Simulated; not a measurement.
# C3H6BFSi: geometry optimisation, by script

What geometry does C3H6BFSi take? Wanted for C3H6BFSi: a geometry optimisation.

All numbers are computed with an electronic-structure code, driven from Python. Level of theory: B3LYP/def2-SVP.

**1. The system**

Bond lengths: C1–C2 1.158 Å, C2–Si3 1.784 Å, Si3–B4 1.974 Å, B4–C5 1.591 Å, B4–F6 1.434 Å, C1–H7 1.077 Å, Si3–H8 1.508 Å, Si3–H9 1.517 Å, C5–H10 1.093 Å, C5–H11 1.073 Å, C5–H12 1.137 Å. Angles (14 of 17 angles, heavy atoms first): C1–C2–Si3 177.9°, C2–Si3–B4 112.4°, Si3–B4–C5 117.7°, Si3–B4–F6 120.1°, C5–B4–F6 121.5°, C2–C1–H7 175.0°, C2–Si3–H8 111.7°, C2–Si3–H9 111.0°, B4–Si3–H8 105.4°, B4–Si3–H9 107.1°, B4–C5–H10 111.0°, B4–C5–H11 107.4°, B4–C5–H12 106.8°, H8–Si3–H9 109.0°.

The script holds or builds the structure itself.

**2. The code**

opt.py reads:

```python
# -*- coding: utf-8 -*-
import dft
import numpy as np

GEOMETRY = """
C    -2.35760   -1.56880   -0.55720
C    -1.29610   -1.39060   -0.13020
Si    0.35270   -1.17810    0.51820
B     0.84540    0.72360    0.71460
C     0.73610    1.65370   -0.57140
F     1.08940    1.27170    2.01720
H    -3.35730   -1.64100   -0.95120
H     1.39320   -1.76930   -0.39880
H     0.48390   -1.81540    1.88820
H    -0.27790    1.64050   -0.97980
H     1.46610    1.31010   -1.27900
H     0.99900    2.70840   -0.23660
"""

molecule = dft.Crystal.molecule()
for line in GEOMETRY.strip().splitlines():
    symbol, *xyz = line.split()
    molecule = molecule.atom(symbol, [float(v) for v in xyz])

setup = molecule.calculation().basis(gaussian="def2-SVP").functional("B3LYP")
symbols = [site.symbol for site in molecule.cartesian_sites]
start = np.array([site.position_ang for site in molecule.cartesian_sites], dtype=float)
def progress(event):
    if event["event"] == "relax_step":
        row = event["data"]
        print(f"step {row['step']:3d}  E = {row['lagrangian_ev']:.6f} eV  max force {row['allowed_force_max_ev_ang']:.4f} eV/A")


summary = setup.relax(force_tolerance=0.02).session().plan().execute(on_event=progress).report
end = np.array(summary["positions_ang"])

print("reference energy %16.6f eV" % summary["reference_energy_ev"])
print("total energy     %16.6f eV" % summary["free_energy_ev"])
print("occupied (up, down):", summary["n_occupied"], " virtual:", summary["n_virtual"], " frozen:", summary["n_frozen"])

print("bond        before    after (A)")
for i, j in [(0, 1), (0, 6), (1, 2), (2, 3), (2, 7), (2, 8), (3, 4), (3, 5), (4, 9), (4, 10), (4, 11)]:
    d0, d1 = (np.linalg.norm(xyz[i] - xyz[j]) for xyz in (start, end))
    print(f"{symbols[i]}{i}-{symbols[j]}{j}".ljust(10), f"{d0:8.4f} {d1:8.4f}")
```

**3. The input behind the calls**

The engine receives this input:

```yaml
crystal:
  periodic: [false, false, false]
  atoms:
    - { symbol: C, position_ang: [-2.3576, -1.5688, -0.5572] }
    - { symbol: C, position_ang: [-1.2961, -1.3906, -0.1302] }
    - { symbol: Si, position_ang: [0.3527, -1.1781, 0.5182] }
    - { symbol: B, position_ang: [0.8454, 0.7236, 0.7146] }
    - { symbol: C, position_ang: [0.7361, 1.6537, -0.5714] }
    - { symbol: F, position_ang: [1.0894, 1.2717, 2.0172] }
    - { symbol: H, position_ang: [-3.3573, -1.641, -0.9512] }
    - { symbol: H, position_ang: [1.3932, -1.7693, -0.3988] }
    - { symbol: H, position_ang: [0.4839, -1.8154, 1.8882] }
    - { symbol: H, position_ang: [-0.2779, 1.6405, -0.9798] }
    - { symbol: H, position_ang: [1.4661, 1.3101, -1.279] }
    - { symbol: H, position_ang: [0.999, 2.7084, -0.2366] }
basis:
  gaussian:
    orbitals: def2-SVP
hamiltonian:
  xc: b3lyp
relax:
  f_tol: 0.02
```

**4. Running it**

Launch:

```bash
$ python opt.py
```

Output:

```text
step   1  E = -14471.878672 eV  max force 6.9233 eV/A
step   2  E = -14472.316315 eV  max force 2.3278 eV/A
step   3  E = -14472.491076 eV  max force 1.1641 eV/A
step   4  E = -14472.551471 eV  max force 0.3074 eV/A
step   5  E = -14472.560667 eV  max force 0.1357 eV/A
step   6  E = -14472.563872 eV  max force 0.0297 eV/A
step   7  E = -14472.564761 eV  max force 0.0892 eV/A
step   8  E = -14472.565309 eV  max force 0.0584 eV/A
step   9  E = -14472.566274 eV  max force 0.0707 eV/A
step  10  E = -14472.566529 eV  max force 0.1875 eV/A
step  11  E = -14472.567835 eV  max force 0.1339 eV/A
step  12  E = -14472.569630 eV  max force 0.0763 eV/A
step  13  E = -14472.570710 eV  max force 0.0668 eV/A
step  14  E = -14472.570936 eV  max force 0.1639 eV/A
step  15  E = -14472.571589 eV  max force 0.0864 eV/A
step  16  E = -14472.572684 eV  max force 0.0319 eV/A
step  17  E = -14472.573419 eV  max force 0.0790 eV/A
step  18  E = -14472.573938 eV  max force 0.0852 eV/A
step  19  E = -14472.574494 eV  max force 0.0618 eV/A
step  20  E = -14472.574974 eV  max force 0.0536 eV/A
step  21  E = -14472.575405 eV  max force 0.0691 eV/A
step  22  E = -14472.575334 eV  max force 0.0894 eV/A
step  23  E = -14472.575801 eV  max force 0.0205 eV/A
step  24  E = -14472.576124 eV  max force 0.0252 eV/A
step  25  E = -14472.576143 eV  max force 0.0939 eV/A
step  26  E = -14472.576446 eV  max force 0.0277 eV/A
step  27  E = -14472.576529 eV  max force 0.0053 eV/A
step  28  E = -14472.576586 eV  max force 0.0170 eV/A
step  29  E = -14472.575755 eV  max force 0.1355 eV/A
step  30  E = -14472.576646 eV  max force 0.0175 eV/A
reference energy    -14472.576923 eV
total energy        -14472.576923 eV
occupied (up, down): [26, 26]  virtual: [92, 92]  frozen: 0
bond        before    after (A)
C0-C1        1.1580   1.2182
C0-H6        1.0770   1.0750
C1-Si2       1.7844   1.8442
Si2-B3       1.9743   2.0538
Si2-H7       1.5077   1.4953
Si2-H8       1.5167   1.4954
B3-C4        1.5909   1.5624
B3-F5        1.4341   1.3361
C4-H9        1.0932   1.1031
C4-H10       1.0732   1.1087
C4-H11       1.1374   1.1017
```

Wall time 3.3 min (1 thread of Arm Neoverse V2, shared host); peak memory 0.35 GiB.

Lines on the test bed's own set-up are left out of the output.

A comment line of the script is reworded here; the code is as run.

**5. What the engine kept of the run**

The report of the run holds:

```tsv
item	value
SCF cycles in all	235
orbitals	118
total energy (eV)	-14472.57692
```

**6. The relaxation, step by step**

The steps of the relaxation:

```
step  energy from step 1 (eV)  largest force component (eV/Å)
   1                   0.0000                          6.9233
   2                  -0.4376                          2.3278
   3                  -0.6124                          1.1641
   4                  -0.6728                          0.3074
   5                  -0.6820                          0.1357
   6                  -0.6852                          0.0297
   7                  -0.6861                          0.0892
   8                  -0.6866                          0.0584
   9                  -0.6876                          0.0707
  10                  -0.6879                          0.1875
  11                  -0.6892                          0.1339
  12                  -0.6910                          0.0763
  13                  -0.6920                          0.0668
  14                  -0.6923                          0.1639
  15                  -0.6929                          0.0864
  16                  -0.6940                          0.0319
  17                  -0.6947                          0.0790
  18                  -0.6953                          0.0852
  19                  -0.6958                          0.0618
  20                  -0.6963                          0.0536
  21                  -0.6967                          0.0691
  22                  -0.6967                          0.0894
  23                  -0.6971                          0.0205
  24                  -0.6975                          0.0252
  25                  -0.6975                          0.0939
  26                  -0.6978                          0.0277
  27                  -0.6979                          0.0053
  28                  -0.6979                          0.0170
  29                  -0.6971                          0.1355
  30                  -0.6980                          0.0175
```

Step 1 is the start. Steps 22, 29 were tried and not accepted.

Before: Bond lengths: C1–C2 1.158 Å, C2–Si3 1.784 Å, Si3–B4 1.974 Å, B4–C5 1.591 Å, B4–F6 1.434 Å, C1–H7 1.077 Å, Si3–H8 1.508 Å, Si3–H9 1.517 Å, C5–H10 1.093 Å, C5–H11 1.073 Å, C5–H12 1.137 Å. Angles (14 of 17 angles, heavy atoms first): C1–C2–Si3 177.9°, C2–Si3–B4 112.4°, Si3–B4–C5 117.7°, Si3–B4–F6 120.1°, C5–B4–F6 121.5°, C2–C1–H7 175.0°, C2–Si3–H8 111.7°, C2–Si3–H9 111.0°, B4–Si3–H8 105.4°, B4–Si3–H9 107.1°, B4–C5–H10 111.0°, B4–C5–H11 107.4°, B4–C5–H12 106.8°, H8–Si3–H9 109.0°.

After: Bond lengths: C1–C2 1.218 Å, C2–Si3 1.844 Å, Si3–B4 2.054 Å, B4–C5 1.562 Å, B4–F6 1.336 Å, C1–H7 1.075 Å, Si3–H8 1.495 Å, Si3–H9 1.495 Å, C5–H10 1.103 Å, C5–H11 1.109 Å, C5–H12 1.102 Å. Angles (14 of 17 angles, heavy atoms first): C1–C2–Si3 178.3°, C2–Si3–B4 111.3°, Si3–B4–C5 125.1°, Si3–B4–F6 115.6°, C5–B4–F6 119.3°, C2–C1–H7 179.7°, C2–Si3–H8 108.5°, C2–Si3–H9 108.5°, B4–Si3–H8 110.6°, B4–Si3–H9 110.3°, B4–C5–H10 112.0°, B4–C5–H11 107.6°, B4–C5–H12 113.5°, H8–Si3–H9 107.5°.

**7. What came out**

| quantity | value |
| --- | --- |
| total energy | -14472.5769 eV |
| dipole moment | 1.54 D |
| moves of the relaxation | 27 |
| energy gained | 0.698 eV |
| last largest force component | 0.0175 eV/Å |

What this shows: The relaxation took 27 moves; the largest shift is 1.422 Å, of atom 6 (F). The end point is the stationary point reached from this start; no frequency run checks that it is a minimum, and the basis set is modest. b3lyp holds the VWN-RPA fit, as in Gaussian; the form of ORCA and Turbomole is b3lyp5.
